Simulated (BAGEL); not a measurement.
# GeNH3 (SMILES [N][GeH3]): UHF/6-31G(d) (density fitting with qzvpp-jkfit, spherical functions)

What is the energy change on altering one bond length of GeNH3 at UHF/6-31G* (density fitting with qzvpp-jkfit, spherical functions)? 

The calculation is run with BAGEL 1.2.2.

6 further runs of the same task are left out: 6 that didn't finish.

## 1. Starting point

GeNH3 has 5 atoms, charge 0, and is taken as a triplet. As SMILES, `[N][GeH3]`. Geometry: a GFN2-xTB relaxation, a rough one for these elements and not checked as a minimum.

Bond lengths: N1–Ge2 1.735 Å, Ge2–H3 1.504 Å, Ge2–H4 1.504 Å, Ge2–H5 1.504 Å. Angles: N1–Ge2–H3 111.9°, N1–Ge2–H4 111.9°, N1–Ge2–H5 111.9°, H3–Ge2–H4 106.9°, H3–Ge2–H5 106.9°, H4–Ge2–H5 106.9°.

## 2. A single-point energy at UHF/6-31G(d) (density fitting with qzvpp-jkfit, spherical functions)

The input, hf.json:

```json
{ "bagel" : [

{
  "title" : "molecule",
  "basis" : "6-31gs.json",
  "df_basis" : "qzvpp-jkfit",
  "angstrom" : true,
  "geometry" : [
    { "atom" : "N", "xyz" : [      -0.957900,       0.020900,       1.433700 ] },
    { "atom" : "Ge", "xyz" : [       0.005750,      -0.000130,      -0.008750 ] },
    { "atom" : "H", "xyz" : [      -0.726050,       0.592710,      -1.180850 ] },
    { "atom" : "H", "xyz" : [       0.400050,      -1.397520,      -0.399400 ] },
    { "atom" : "H", "xyz" : [       1.278160,       0.784040,       0.155290 ] }
  ]
},

{ "title" : "uhf", "nopen" : 2 },

{ "title" : "print", "file" : "orbitals.molden", "orbitals" : true }

]}
```

The basis set 6-31G* is read from a file made from the Basis Set Exchange's data (not shown).

The run is started by

```
BAGEL_NUM_THREADS=1 BAGEL hf.json > hf.out
```

Log:

```text
* using 1 threads per process

  ===============================================================
  ===============================================================

  *** Geometry ***

  { "atom" : "N", "xyz" : [     -1.810169,      0.039495,      2.709300 ] },
  { "atom" : "Ge", "xyz" : [      0.010866,     -0.000246,     -0.016535 ] },
  { "atom" : "H", "xyz" : [     -1.372036,      1.120060,     -2.231483 ] },
  { "atom" : "H", "xyz" : [      0.755985,     -2.640930,     -0.754757 ] },
  { "atom" : "H", "xyz" : [      2.415372,      1.481621,      0.293456 ] },

  Number of auxiliary basis functions:      397

  Since a DF basis is specified, we compute 2- and 3-index integrals:
    o Being stored without compression. Storage requirement is 0.009 GB

  Number of basis functions:       52
  Number of electrons      :       42

    * METHOD: MOLECULE                             0.11

  *** Open-shell HF ***

  === Nuclear Repulsion ===
   106.9059123773

      * DIIS with orbital gradients will be used.

  === UHF iteration (6-31gs.json) ===
      0      -2130.89483624          0.05264989           0.04
      1      -2131.05945352          0.03230616           0.04
      2      -2131.14730604          0.01759762           0.04
      3      -2131.17194421          0.00362542           0.04
      4      -2131.17498433          0.00162311           0.04
      5      -2131.17546546          0.00022758           0.04
      6      -2131.17557572          0.00007322           0.04
      7      -2131.17561659          0.00002911           0.04
      8      -2131.17562892          0.00001269           0.04
      9      -2131.17563220          0.00000304           0.04
     10      -2131.17563225          0.00000161           0.04
     11      -2131.17563227          0.00000083           0.04
     12      -2131.17563227          0.00000033           0.04
     13      -2131.17563227          0.00000015           0.04
     14      -2131.17563227          0.00000003           0.04
     15      -2131.17563227          0.00000002           0.04
     16      -2131.17563227          0.00000002           0.04
     17      -2131.17563227          0.00000001           0.04
     18      -2131.17563227          0.00000001           0.04
    * SCF iteration converged.

    * S^2 (UHF) is 2.0161

    * Permanent dipole moment:
           (   -0.312916,     0.006833,     0.468713) a.u.

    * METHOD: UHF                                  0.90

    * METHOD: PRINT                                0.00

  ===============================================================
```

Wall time 1.2 s (1 thread of Arm Neoverse V2, shared host); peak memory 0.081 GiB.

## 3. The distorted shape at the same level

The input, hf.json:

```json
{ "bagel": [

{
  "title": "molecule",
  "basis": "6-31gs.json",
  "df_basis": "qzvpp-jkfit",
  "angstrom": true,
  "geometry": [
    { "atom": "N", "xyz": [   -0.591999,   -0.275521,    2.019752 ] },
    { "atom": "Ge", "xyz": [    0.371651,   -0.296551,    0.577302 ] },
    { "atom": "H", "xyz": [   -0.726050,    0.592710,   -1.180850 ] },
    { "atom": "H", "xyz": [    0.765951,   -1.693941,    0.186652 ] },
    { "atom": "H", "xyz": [    1.644061,    0.487619,    0.741342 ] }
  ]
},
{ "title": "uhf", "nopen": 2 },
{ "title": "print", "file": "orbitals.molden", "orbitals": true }

]}
```

The basis set 6-31G* is read from a file made from the Basis Set Exchange's data (not shown).

The run is started by

```
BAGEL_NUM_THREADS=1 BAGEL hf.json > hf.out
```

Log:

```text
* using 1 threads per process

  ===============================================================
  ===============================================================

  *** Geometry ***

  { "atom" : "N", "xyz" : [     -1.118716,     -0.520659,      3.816778 ] },
  { "atom" : "Ge", "xyz" : [      0.702319,     -0.560400,      1.090943 ] },
  { "atom" : "H", "xyz" : [     -1.372036,      1.120060,     -2.231483 ] },
  { "atom" : "H", "xyz" : [      1.447438,     -3.201085,      0.352721 ] },
  { "atom" : "H", "xyz" : [      3.106825,      0.921466,      1.400933 ] },

  Number of auxiliary basis functions:      397

  Since a DF basis is specified, we compute 2- and 3-index integrals:
    o Being stored without compression. Storage requirement is 0.009 GB

  Number of basis functions:       52
  Number of electrons      :       42

    * METHOD: MOLECULE                             0.11

  *** Open-shell HF ***

  === Nuclear Repulsion ===
   102.7976699859

      * DIIS with orbital gradients will be used.

  === UHF iteration (6-31gs.json) ===
      0      -2130.66689632          0.06674652           0.04
      1      -2130.61858754          0.06989890           0.04
      2      -2130.49001253          0.08956449           0.04
      3      -2131.05779549          0.00787284           0.04
      4      -2131.09088489          0.00404138           0.04
      5      -2131.10541912          0.00234517           0.04
      6      -2131.11034896          0.00062581           0.04
      7      -2131.11048653          0.00028644           0.04
      8      -2131.11051894          0.00012764           0.04
      9      -2131.11053069          0.00008183           0.04
     10      -2131.11053669          0.00005824           0.04
     11      -2131.11054028          0.00003974           0.04
     12      -2131.11054245          0.00002320           0.04
     13      -2131.11054332          0.00001065           0.04
     14      -2131.11054348          0.00000541           0.04
     15      -2131.11054353          0.00000236           0.04
     16      -2131.11054354          0.00000109           0.04
     17      -2131.11054354          0.00000066           0.04
     18      -2131.11054354          0.00000043           0.04
     19      -2131.11054354          0.00000034           0.04
     20      -2131.11054354          0.00000027           0.04
     21      -2131.11054354          0.00000020           0.04
     22      -2131.11054354          0.00000010           0.04
     23      -2131.11054354          0.00000006           0.04
     24      -2131.11054354          0.00000004           0.04
     25      -2131.11054354          0.00000002           0.04
     26      -2131.11054354          0.00000001           0.04
     27      -2131.11054354          0.00000001           0.04
    * SCF iteration converged.

    * S^2 (UHF) is 2.3006

    * Permanent dipole moment:
           (   -0.534789,     0.143977,     0.280518) a.u.

    * METHOD: UHF                                  1.26

    * METHOD: PRINT                                0.00

  ===============================================================
```

It took 1.6 s on 1 thread of Arm Neoverse V2, shared host; peak memory 0.081 GiB.

## 4. Outcome

Level: UHF/6-31G* (density fitting with qzvpp-jkfit, spherical functions).

| quantity | value |
| --- | --- |
| first shape: total energy | -2131.17563 Eh |
| first shape: dipole moment | 1.43 D |
| first shape: ⟨S²⟩ | 2.016 |
| distorted shape: total energy | -2131.11054 Eh |
| distorted shape: dipole moment | 1.58 D |
| distorted shape: ⟨S²⟩ | 2.301 |
| energy change with the Ge2–H3 bond stretched from 1.504 to 2.255 Å | 1.771 eV |

**Reading.** With the Ge2–H3 bond stretched from 1.504 to 2.255 Å the energy rises by 1.77 eV (41 kcal/mol). The first shape isn't relaxed at this level, so the change isn't measured from a minimum. ⟨S²⟩ (distorted shape) is 2.30 where a pure triplet has 2.00: the reference is spin-contaminated.
